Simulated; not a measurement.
# LaB3H: what a guessed cell relaxes into, part 2 of 4

Aim: relax a trial structure of LaB3H and see where it ends.

DFT PBE, scalar-relativistic, plane waves, PAW. The steps go on from the part before.

### Step 3. Coarse relaxation

Input file input.yaml:

```yaml
crystal:
  lattice:
    - [2.67637517, 0.0, 0.0]
    - [0.0, 3.41549724, 0.0]
    - [0.0, 0.0, 4.32203537]
  atoms:
    - { symbol: La, position: [0.0, 0.5, 0.0] }
    - { symbol: B, position: [0.5, 0.27438348, 0.5] }
    - { symbol: B, position: [0.5, 0.72561652, 0.5] }
    - { symbol: B, position: [0.5, 0.0, 0.0] }
    - { symbol: H, position: [0.0, 0.0, 0.0] }
basis:
  ecutwfc: 420
kpoints:
  mp_grid: { grid: [6, 6, 4] }
hamiltonian:
  xc: pbe
scf:
  occupations: { method: gaussian, width: 0.1 }
  lower_state_search: "off"
output:
  forces: true
  stress: true
  eigenvalues: true
relax:
  adjacent_minimum: "off"
  f_tol: 0.04
  max_steps: 70
  cell: { stress_tol: 0.4 }
```

Started as:

```bash
$ dft run input.yaml --threads 1 --pin off --max-ram 2560MiB --backend cpu --events-out ev --progress --plain --runs-dir out
```

Standard output:

```text
Warning: RAYON_NUM_THREADS=1 ignored (pool sized by the plan → 1); use --threads N
Engine: dft, aarch64-unknown-linux-gnu
Pseudopotentials: kind: paw
Pseudopotential: La, paw, valence charge 11, recommended cutoff 420 eV (normal), La.paw
Pseudopotential: B, paw, valence charge 3, recommended cutoff 420 eV (normal), B.paw
Pseudopotential: H, paw, valence charge 1, recommended cutoff 420 eV (normal), H.paw
Functional definition: PBE
  parameter kappa = 0.804
  parameter beta = 0.06672455060314922
  exchange = pbe_x(kappa = kappa, mu = beta*pi^2/3)
  correlation = pbe_c(beta = beta)
Crystal: 5 atoms, lattice volume = 39.508 Å³
Basis set: ecut = 420 eV, 785 PW (Γ), exchange–correlation on 36×48×60 points (8 copies of the dense FFT grid, shifted against one another)
Bands: 16, of which v1, the nominal top of the filled ones, is band 11 counted from 1 (10 counted from 0)
Symmetry: 8 space group operations
Space group: Pmmm (ITA 47), of the structure as read, at distance tolerance 3.4e-5 Å
k-points: 48 of 144
Non-local potential: La, projectors of the file, l = 0: 3, l = 1: 2, l = 2: 2, l = 3: 3
Non-local potential: B, projectors of the file, l = 0: 2, l = 1: 2, l = 2: 1
Non-local potential: H, projectors of the file, l = 0: 2, l = 1: 1
PAW form: soft (Blöchl's): semilocal exchange-correlation on the pseudo side does not see the compensation charge
PAW one-centre angular grid: La, 590 points (default); XC on 64 Gauss nodes
PAW one-centre angular grid: B, 110 points (default); XC on 64 Gauss nodes
PAW one-centre angular grid: H, 110 points (default); XC on 64 Gauss nodes
Initial density: superposition of atomic densities (neutral atoms: chi_scale 0, normalization atom), corrected by the library's trained network
Initial wavefunctions: pseudopotential atomic-orbital guess
Functional: x = pbe(κ = 0.804, μ = 0.2195149727645171), c = pbe(β = 0.06672455060314922)
SCF iter   1: F=—  HF=-6722.716109 eV  |F-HF|=—  |Δ(HF+E_count)|=         —  Δρ=2.34e-2  dr2=2.50e-1  ethr=1.77e-3  ⟨swp⟩=4.8  Hψ=3974  notcnv=0
preconditioner: auto → Kerker (q_TF=auto, 2.456 Å⁻¹)  [metal: Δε(μ)=0.041 eV  Ē_g=11.504 eV  σ=0.100 eV  W_gap=0.22  n_scr=10 (ndim 8)  ℏωp=25.8 eV  f_vac=0.000  D(μ)=2.29/eV (n_scr^D=20)]
SCF iter   2: F=—  HF=-6722.660903 eV  |F-HF|=—  |Δ(HF+E_count)|=   5.52e-2  Δρ=1.20e-2  dr2=5.51e-2  ethr=1.19e-3  ⟨swp⟩=2.0  Hψ=1363  notcnv=0  defer=46
SCF iter   3: F=—  HF=-6722.644822 eV  |F-HF|=—  |Δ(HF+E_count)|=   1.61e-2  Δρ=2.23e-3  dr2=1.52e-3  ethr=2.62e-4  ⟨swp⟩=2.1  Hψ=1366  notcnv=0  defer=46
SCF iter   4: F=—  HF=-6722.644522 eV  |F-HF|=—  |Δ(HF+E_count)|=   3.01e-4  Δρ=5.00e-4  dr2=4.55e-5  ethr=7.22e-6  ⟨swp⟩=2.3  Hψ=1217  notcnv=0  defer=46
SCF iter   5: F=—  HF=-6722.644558 eV  |F-HF|=—  |Δ(HF+E_count)|=   3.66e-5  Δρ=8.51e-5  dr2=1.77e-6  ethr=2.17e-7  ⟨swp⟩=2.5  Hψ=1255  notcnv=0  defer=45
SCF iter   6: F=—  HF=-6722.644559 eV  |F-HF|=—  |Δ(HF+E_count)|=   6.20e-7  Δρ=2.08e-5  dr2=1.38e-7  ethr=4.76e-10  ⟨swp⟩=9.2  Hψ=4216  notcnv=0
SCF iter   7: F=-6722.644559 eV  HF=-6722.644559 eV  |F-HF|=1.40e-9  |Δ(HF+E_count)|=   9.92e-9  Δρ=4.46e-6  dr2=7.17e-9  ethr=4.76e-10  ⟨swp⟩=5.5  Hψ=3362  notcnv=0
SCF 1 converged in 7 iterations: F = -6722.644559 eV  dr2 = 7.17e-9
relax step   1: F+E_penalty+E_count = -6722.64455884 eV  Δ(F+E_penalty+E_count) = +0.000e0 eV  max|allowed force component| = 4.011e0 eV/Å  Δτ_max = 0.0000 Å  P = +99.215 GPa  Ω = 39.508 Å³  (7 SCF iters, dr2 threshold 1.00e-7 eV, accepted)
Crystal: 5 atoms, lattice volume = 43.632 Å³
Basis set: ecut = 420 eV, 865 PW (Γ), exchange–correlation on 36×48×60 points (8 copies of the dense FFT grid, shifted against one another)
Initial density: handed on by an earlier stage of this run
Initial wavefunctions: those handed on with the density
iter 1 solved again at ethr=1.88e-3 eV; its pass at ethr=3.10e-3 eV (dr2=3.96e-1 eV) is discarded
SCF iter   1: F=—  HF=-6725.306722 eV  |F-HF|=—  |Δ(HF+E_count)|=         —  Δρ=2.30e-2  dr2=4.01e-1  ethr=1.88e-3  ⟨swp⟩=1.0  Hψ=6319  notcnv=0
preconditioner: auto → Kerker (q_TF=auto, 2.415 Å⁻¹)  [metal: Δε(μ)=0.018 eV  Ē_g=10.953 eV  σ=0.100 eV  W_gap=0.10  n_scr=10 (ndim 8)  ℏωp=24.5 eV  f_vac=0.000  D(μ)=2.72/eV (n_scr^D=32)]
SCF iter   2: F=—  HF=-6725.214138 eV  |F-HF|=—  |Δ(HF+E_count)|=   9.26e-2  Δρ=1.22e-2  dr2=1.06e-1  ethr=1.88e-3  ⟨swp⟩=2.1  Hψ=1047  notcnv=0  defer=1
SCF iter   3: F=—  HF=-6725.177256 eV  |F-HF|=—  |Δ(HF+E_count)|=   3.69e-2  Δρ=2.31e-3  dr2=3.16e-3  ethr=5.05e-4  ⟨swp⟩=2.5  Hψ=1517  notcnv=0  defer=24
SCF iter   4: F=—  HF=-6725.176554 eV  |F-HF|=—  |Δ(HF+E_count)|=   7.02e-4  Δρ=6.04e-4  dr2=2.21e-4  ethr=1.50e-5  ⟨swp⟩=2.3  Hψ=1264  notcnv=0  defer=25
SCF iter   5: F=—  HF=-6725.176599 eV  |F-HF|=—  |Δ(HF+E_count)|=   4.47e-5  Δρ=1.64e-4  dr2=1.26e-5  ethr=1.05e-6  ⟨swp⟩=2.6  Hψ=1181  notcnv=0  defer=25
SCF iter   6: F=—  HF=-6725.176600 eV  |F-HF|=—  |Δ(HF+E_count)|=   8.55e-7  Δρ=4.09e-5  dr2=6.42e-7  ethr=6.00e-8  ⟨swp⟩=2.5  Hψ=1056  notcnv=0  defer=26
SCF iter   7: F=-6725.176600 eV  HF=-6725.176600 eV  |F-HF|=9.40e-9  |Δ(HF+E_count)|=   1.66e-7  Δρ=9.72e-6  dr2=4.82e-8  ethr=2.38e-9  ⟨swp⟩=7.7  Hψ=3936  notcnv=0
SCF 2 converged in 7 iterations: F = -6725.176600 eV  dr2 = 4.82e-8
relax step   2: F+E_penalty+E_count = -6725.17659977 eV  Δ(F+E_penalty+E_count) = -2.532e0 eV  max|allowed force component| = 2.116e0 eV/Å  Δτ_max = 0.0142 Å  P = +61.630 GPa  Ω = 43.632 Å³  energy of the carried Pulay correction = -6.063e-3 eV  (7 SCF iters, dr2 threshold 5.00e-7 eV, accepted)
Crystal: 5 atoms, lattice volume = 48.078 Å³
Basis set: ecut = 420 eV, 947 PW (Γ), exchange–correlation on 36×48×60 points (8 copies of the dense FFT grid, shifted against one another)
iter 1 solved again at ethr=1.14e-3 eV; its pass at ethr=3.10e-3 eV (dr2=2.39e-1 eV) is discarded
SCF iter   1: F=—  HF=-6726.977285 eV  |F-HF|=—  |Δ(HF+E_count)|=         —  Δρ=1.75e-2  dr2=2.40e-1  ethr=1.14e-3  ⟨swp⟩=1.0  Hψ=6807  notcnv=0
preconditioner: auto → Kerker (q_TF=auto, 2.376 Å⁻¹)  [metal: Δε(μ)=0.074 eV  Ē_g=10.628 eV  σ=0.100 eV  W_gap=0.40  n_scr=10 (ndim 8)  ℏωp=23.3 eV  f_vac=0.000  D(μ)=1.11/eV (n_scr^D=4)]
SCF iter   2: F=—  HF=-6726.920547 eV  |F-HF|=—  |Δ(HF+E_count)|=   5.67e-2  Δρ=9.91e-3  dr2=7.42e-2  ethr=1.14e-3  ⟨swp⟩=2.1  Hψ=1010  notcnv=0
SCF iter   3: F=—  HF=-6726.895530 eV  |F-HF|=—  |Δ(HF+E_count)|=   2.50e-2  Δρ=1.65e-3  dr2=1.95e-3  ethr=3.53e-4  ⟨swp⟩=2.1  Hψ=1372  notcnv=0  defer=6
SCF iter   4: F=—  HF=-6726.895236 eV  |F-HF|=—  |Δ(HF+E_count)|=   2.94e-4  Δρ=5.18e-4  dr2=1.95e-4  ethr=9.28e-6  ⟨swp⟩=2.5  Hψ=1453  notcnv=0  defer=6
SCF iter   5: F=—  HF=-6726.895213 eV  |F-HF|=—  |Δ(HF+E_count)|=   2.35e-5  Δρ=1.25e-4  dr2=9.08e-6  ethr=9.29e-7  ⟨swp⟩=2.5  Hψ=1141  notcnv=0  defer=6
SCF iter   6: F=-6726.895214 eV  HF=-6726.895214 eV  |F-HF|=1.32e-8  |Δ(HF+E_count)|=   7.93e-7  Δρ=3.13e-5  dr2=4.60e-7  ethr=2.38e-9  ⟨swp⟩=6.8  Hψ=4736  notcnv=0
SCF 3 converged in 6 iterations: F = -6726.895214 eV  dr2 = 4.60e-7
relax step   3: F+E_penalty+E_count = -6726.89521378 eV  Δ(F+E_penalty+E_count) = -1.719e0 eV  max|allowed force component| = 1.146e0 eV/Å  Δτ_max = 0.0173 Å  P = +37.654 GPa  Ω = 48.078 Å³  energy of the carried Pulay correction = -1.196e-2 eV  (6 SCF iters, dr2 threshold 5.00e-7 eV, accepted)
[... from here on, the SCF cycles and remarks between the steps are left out ...]
relax step   4: F+E_penalty+E_count = -6727.94247265 eV  Δ(F+E_penalty+E_count) = -1.047e0 eV  max|allowed force component| = 6.989e-1 eV/Å  Δτ_max = 0.0169 Å  P = +22.602 GPa  Ω = 51.615 Å³  energy of the carried Pulay correction = -1.625e-2 eV  (6 SCF iters, dr2 threshold 5.00e-7 eV, accepted)
relax step   5: F+E_penalty+E_count = -6728.64946414 eV  Δ(F+E_penalty+E_count) = -7.070e-1 eV  max|allowed force component| = 5.132e-1 eV/Å  Δτ_max = 0.0177 Å  P = +11.735 GPa  Ω = 54.363 Å³  energy of the carried Pulay correction = -1.937e-2 eV  (6 SCF iters, dr2 threshold 5.00e-7 eV, accepted)
relax step   6: F+E_penalty+E_count = -6729.27902976 eV  Δ(F+E_penalty+E_count) = -6.296e-1 eV  max|allowed force component| = 7.204e-1 eV/Å  Δτ_max = 0.0214 Å  P = +3.544 GPa  Ω = 56.044 Å³  energy of the carried Pulay correction = -2.119e-2 eV  (6 SCF iters, dr2 threshold 5.00e-7 eV, accepted)
relax step   7: F+E_penalty+E_count = -6729.95964304 eV  Δ(F+E_penalty+E_count) = -6.806e-1 eV  max|allowed force component| = 1.189e0 eV/Å  Δτ_max = 0.0304 Å  P = -0.056 GPa  Ω = 55.984 Å³  energy of the carried Pulay correction = -2.112e-2 eV  (6 SCF iters, dr2 threshold 5.00e-7 eV, accepted)
relax step   8: F+E_penalty+E_count = -6730.59326445 eV  Δ(F+E_penalty+E_count) = -6.336e-1 eV  max|allowed force component| = 1.390e0 eV/Å  Δτ_max = 0.0356 Å  P = -2.531 GPa  Ω = 55.394 Å³  energy of the carried Pulay correction = -2.049e-2 eV  (6 SCF iters, dr2 threshold 5.00e-7 eV, accepted)
relax step   9: F+E_penalty+E_count = -6731.30541949 eV  Δ(F+E_penalty+E_count) = -7.122e-1 eV  max|allowed force component| = 1.016e0 eV/Å  Δτ_max = 0.0864 Å  P = -0.584 GPa  Ω = 53.575 Å³  energy of the carried Pulay correction = -1.849e-2 eV  (6 SCF iters, dr2 threshold 5.00e-7 eV, accepted)
relax step  10: F+E_penalty+E_count = -6731.80334226 eV  Δ(F+E_penalty+E_count) = -4.979e-1 eV  max|allowed force component| = 1.309e0 eV/Å  Δτ_max = 0.0793 Å  P = +5.626 GPa  Ω = 51.774 Å³  energy of the carried Pulay correction = -1.644e-2 eV  (7 SCF iters, dr2 threshold 5.00e-7 eV, accepted)
relax step  11: F+E_penalty+E_count = -6732.08664854 eV  Δ(F+E_penalty+E_count) = -2.833e-1 eV  max|allowed force component| = 3.112e-1 eV/Å  Δτ_max = 0.0008 Å  P = +5.390 GPa  Ω = 51.010 Å³  energy of the carried Pulay correction = -1.554e-2 eV  (6 SCF iters, dr2 threshold 5.00e-7 eV, accepted)
relax step  12: F+E_penalty+E_count = -6732.12928316 eV  Δ(F+E_penalty+E_count) = -4.263e-2 eV  max|allowed force component| = 4.646e-2 eV/Å  Δτ_max = 0.0061 Å  P = +3.404 GPa  Ω = 51.507 Å³  energy of the carried Pulay correction = -1.613e-2 eV  (6 SCF iters, dr2 threshold 5.00e-7 eV, accepted)
relax step  13: F+E_penalty+E_count = -6732.15401316 eV  Δ(F+E_penalty+E_count) = -2.473e-2 eV  max|allowed force component| = 4.807e-1 eV/Å  Δτ_max = 0.0292 Å  P = -0.064 GPa  Ω = 52.755 Å³  energy of the carried Pulay correction = -1.757e-2 eV  (6 SCF iters, dr2 threshold 5.00e-7 eV, accepted)
relax step  14: F+E_penalty+E_count = -6732.15948630 eV  Δ(F+E_penalty+E_count) = -5.473e-3 eV  max|allowed force component| = 1.181e-1 eV/Å  Δτ_max = 0.0136 Å  P = -0.264 GPa  Ω = 52.634 Å³  energy of the carried Pulay correction = -1.743e-2 eV  (5 SCF iters, dr2 threshold 5.00e-7 eV, accepted)
relax step  15: F+E_penalty+E_count = -6732.16041942 eV  Δ(F+E_penalty+E_count) = -9.331e-4 eV  max|allowed force component| = 7.180e-3 eV/Å  Δτ_max = 0.0030 Å  P = +0.094 GPa  Ω = 52.549 Å³  energy of the carried Pulay correction = -1.733e-2 eV  (5 SCF iters, dr2 threshold 5.00e-7 eV, accepted)
relax step  16: F+E_penalty+E_count = -6732.60567663 eV  Δ(F+E_penalty+E_count) = -4.453e-1 eV  max|allowed force component| = 1.824e-1 eV/Å  Δτ_max = 0.0000 Å  P = +5.302 GPa  Ω = 52.549 Å³  stress off target by 8.27e0 GPa  SCF on the basis re-selected at this cell (its energy is not comparable with the rows above)  (6 SCF iters)
relax step  17: F+E_penalty+E_count = -6732.67772100 eV  Δ(F+E_penalty+E_count) = -7.204e-2 eV  max|allowed force component| = 2.331e-1 eV/Å  Δτ_max = 0.0146 Å  P = +0.170 GPa  Ω = 54.884 Å³  energy of the carried Pulay correction = -3.027e-3 eV  (6 SCF iters, dr2 threshold 5.00e-7 eV, accepted)
relax step  18: F+E_penalty+E_count = -6732.67799781 eV  Δ(F+E_penalty+E_count) = -2.768e-4 eV  max|allowed force component| = 5.132e-2 eV/Å  Δτ_max = 0.0089 Å  P = -0.675 GPa  Ω = 55.516 Å³  energy of the carried Pulay correction = -4.003e-3 eV  (5 SCF iters, dr2 threshold 5.00e-7 eV, accepted)
relax step  19: F+E_penalty+E_count = -6732.67962574 eV  Δ(F+E_penalty+E_count) = -1.628e-3 eV  max|allowed force component| = 1.350e-3 eV/Å  Δτ_max = 0.0028 Å  P = +0.047 GPa  Ω = 55.122 Å³  energy of the carried Pulay correction = -3.389e-3 eV  (4 SCF iters, dr2 threshold 5.00e-7 eV, accepted)
Basis set: ecut = 420 eV, 1063 PW (Γ), exchange–correlation on 50×72×48 points (8 copies of the dense FFT grid, shifted against one another)
iter 1 solved again at ethr=7.19e-8 eV; its pass at ethr=3.10e-3 eV (dr2=1.51e-5 eV) is discarded
SCF iter   1: F=—  HF=-6732.683251 eV  |F-HF|=—  |Δ(HF+E_count)|=         —  Δρ=2.01e-4  dr2=2.23e-6  ethr=7.19e-8  ⟨swp⟩=3.6  Hψ=6006  notcnv=0
preconditioner: auto → Kerker (q_TF=auto, 2.323 Å⁻¹)  [metal: Δε(μ)=0.061 eV  Ē_g=10.526 eV  σ=0.100 eV  W_gap=0.33  n_scr=10 (ndim 8)  ℏωp=21.8 eV  f_vac=0.000  D(μ)=1.74/eV (n_scr^D=14)]
SCF iter   2: F=—  HF=-6732.683280 eV  |F-HF|=—  |Δ(HF+E_count)|=   2.88e-5  Δρ=1.07e-4  dr2=5.99e-7  ethr=1.06e-8  ⟨swp⟩=2.4  Hψ=1055  notcnv=0
SCF iter   3: F=—  HF=-6732.683291 eV  |F-HF|=—  |Δ(HF+E_count)|=   1.09e-5  Δρ=7.07e-6  dr2=1.47e-8  ethr=2.85e-9  ⟨swp⟩=2.0  Hψ=1085  notcnv=0
SCF iter   4: F=-6732.683291 eV  HF=-6732.683291 eV  |F-HF|=3.30e-10  |Δ(HF+E_count)|=   1.70e-8  Δρ=1.62e-6  dr2=2.56e-9  ethr=1.52e-11  ⟨swp⟩=5.9  Hψ=3324  notcnv=0
SCF 20 converged in 4 iterations: F = -6732.683291 eV  dr2 = 2.56e-9
relax step  20: F+E_penalty+E_count = -6732.68329109 eV  Δ(F+E_penalty+E_count) = -3.665e-3 eV  max|allowed force component| = 1.759e-4 eV/Å  Δτ_max = 0.0000 Å  P = +0.047 GPa  Ω = 55.122 Å³  stress off target by 9.59e-2 GPa  SCF on the basis re-selected at this cell (its energy is not comparable with the rows above)  (4 SCF iters)
basis re-selected at this cell: Δ(F+E_penalty+E_count) = -3.665e-3 eV, ΔP = +0.000 GPa vs the last step (what re-selecting the basis moved, of the pressure what is left beyond the Pulay correction that the steps carried, after the strain that the cell walked since its last selection, with what the two solves' SCF thresholds leave and, on support functions, any second-order correction that the steps lacked; it is no measure of the basis error at this ecutwfc). The dense FFT grid was sized anew with the basis: this SCF ran on 25×36×24 points, the steps before it on 24×32×24, so part of this shift can come from that change (see relax.cell in the input reference). This SCF's stress stands 9.59e-2 GPa from its target on what of the cell is left free (relax.cell.stress_tol is 4.00e-1 GPa) and its largest allowed force component is 1.76e-4 eV/Å (relax.f_tol is 4.00e-2 eV/Å): within both
SCF converged after 4 iterations
Free energy (F): -6732.683291 eV
Harris-Foulkes:  -6732.683291 eV  (|F-HF|=3.30e-10)
Internal energy: -6732.674605 eV  (E = F + TS)
E sigma→0 (E₀):  -6732.678948 eV
Entropy (-TS):   -0.008686 eV (-1.737 meV/atom)
Fermi energy:    11.036896 eV
--- Per-component energies (eV) ---
  E_band       = 12.847322
  E_kinetic    = 349.850690
  E_local      = -323.014116  (includes V_loc(G=0)·N_el)
  E_nonlocal   = 132.717889
  E_hartree    = 99.538081
  E_xc         = -244.442179
  E_vxc        = -273.428069  (∫ρ·V_xc dr)
  E_paw        = -5652.993398  (= ΣΔE_a)
  E_vpaw       = -72.353823  (= ΣTr[D̂ρ^β])
  E_aug_tail   = -0.001091  (compensation charges beyond the density's cutoff)
  E_ewald      = -1094.330481
  E_smearing   = -0.008686  (= −TS)
  E_closure    = -0.000000  (closes the sum)
  Σ components = -6732.683291   (vs F -6732.683291, Δ=0.00e0)
--- Forces (eV/Å), atoms counted from 1 ---
  atom   1  La     0.00000000    -0.00000000     0.00000000
  atom   2  B      0.00000000     0.00017591    -0.00000000
  atom   3  B      0.00000000    -0.00017591     0.00000000
  atom   4  B     -0.00000000    -0.00000000     0.00000000
  atom   5  H     -0.00000000    -0.00000000     0.00000000
  max |Σ_I F_I| component: 1.73e-18 eV/Å
--- Stress (GPa, compression-positive) ---
        0.000162       0.000000      -0.000000
        0.000000       0.095856      -0.000000
       -0.000000      -0.000000       0.044081
  P = ⅓ Tr σ = 0.0467 GPa (0.467 kbar)
--- Band table (eV; the first three rows and the last of 48) ---
  k-point 0: bands = ["-20.8647", "-4.9003", "-4.1965", "-3.2519", "-1.6846", "6.7684", "6.9530", "7.2108", "8.4619", "8.5172", "10.5815", "12.3754", "13.3774", "13.7599", "14.0067", "14.1456"]
  k-point 1: bands = ["-20.6717", "-4.8286", "-4.6626", "-4.0094", "-0.9510", "4.1292", "6.9626", "8.1916", "9.0697", "9.8482", "10.2561", "12.8593", "13.0307", "13.1533", "13.9962", "14.1940"]
  k-point 2: bands = ["-20.4651", "-6.0654", "-4.4033", "-3.8107", "0.7427", "1.3592", "7.2563", "8.4878", "9.5847", "9.9075", "9.9987", "11.8391", "13.3339", "13.7800", "13.8247", "14.1705"]
  k-point 47: bands = ["-20.3483", "-5.7734", "-4.9283", "-4.3869", "0.9551", "2.3715", "5.8544", "6.6019", "7.3334", "8.5646", "11.1973", "13.3131", "14.0968", "14.1583", "14.4331", "14.6713"]
--- Relaxed structure (18 steps of the walk, 18 accepted, 2 SCFs on fresh bases) ---
  F+E_penalty+E_count = -6732.68329109 eV   max|allowed force component| = 1.759e-4 eV/Å   (the final SCF, on the basis selected at the relaxed cell)
  cell:  # Å, volume = 55.1218 Å³
    - [3.5926244983003, 7.851177789880457e-33, -1.1104191220403601e-17]
    - [7.327568254807047e-33, 4.847059861091993, 5.311257642725494e-33]
    - [-1.7931980444216947e-17, 6.720966751840328e-33, 3.1654328554781266]
  atoms:
    - { symbol: La, position: [2.531072456940541e-33, 0.5, -6.684107530986781e-36] }
    - { symbol: B, position: [0.5, 0.16785286250363107, 0.5] }
    - { symbol: B, position: [0.5, 0.8321471374963691, 0.5] }
    - { symbol: B, position: [0.5, -2.0315911319276102e-19, 0.0] }
    - { symbol: H, position: [3.0546123858288247e-33, -2.0315911319276112e-19, -6.684107530986852e-36] }
```

It took 1.8 min on 1 thread of Arm Neoverse N1, shared host; peak memory 0.36 GiB.

Relaxation path:

| step | E - E(step 1) (eV/cell) | largest force component (eV/Å) | pressure (GPa) | volume (Å³) |
| --- | --- | --- | --- | --- |
| 1 | 0.0000 | 4.0115 | 99.22 | 39.51 |
| 2 | -2.5320 | 2.1158 | 61.63 | 43.63 |
| 3 | -4.2507 | 1.1462 | 37.65 | 48.08 |
| 4 | -5.2979 | 0.6989 | 22.60 | 51.62 |
| 5 | -6.0049 | 0.5132 | 11.74 | 54.36 |
| 6 | -6.6345 | 0.7204 | 3.54 | 56.04 |
| 7 | -7.3151 | 1.1894 | -0.06 | 55.98 |
| 8 | -7.9487 | 1.3900 | -2.53 | 55.39 |
| 9 | -8.6609 | 1.0156 | -0.58 | 53.57 |
| 10 | -9.1588 | 1.3094 | 5.63 | 51.77 |
| 11 | -9.4421 | 0.3112 | 5.39 | 51.01 |
| 12 | -9.4847 | 0.0465 | 3.40 | 51.51 |
| 13 | -9.5095 | 0.4807 | -0.06 | 52.76 |
| 14 | -9.5149 | 0.1181 | -0.26 | 52.63 |
| 15 | -9.5159 | 0.0072 | 0.09 | 52.55 |
| 16 | -9.9611 | 0.1824 | 5.30 | 52.55 |
| 17 | -10.0332 | 0.2331 | 0.17 | 54.88 |
| 18 | -10.0334 | 0.0513 | -0.68 | 55.52 |
| 19 | -10.0351 | 0.0014 | 0.05 | 55.12 |
| 20 | -10.0387 | 0.0002 | 0.05 | 55.12 |

Step 1 is the start. Steps 16, 20 each repeat the geometry before them on a plane-wave basis chosen anew, so the energy can jump there without any move.

|  | before | after | change |
| --- | --- | --- | --- |
| a (Å) | 2.676 | 3.593 | +34.2 % |
| b (Å) | 3.415 | 4.847 | +41.9 % |
| c (Å) | 4.322 | 3.165 | -26.8 % |
| volume (Å³/atom) | 7.90 | 11.02 | +39.5 % |
| shortest distance (Å) | 1.338 | 1.627 | +21.6 % |
| space group (0.01 Å) | Pmmm | Pmmm | same |


Forces and stress were held to the start's 8 operations: a distortion of lower symmetry was not tested.

[end of part 2 of 4]
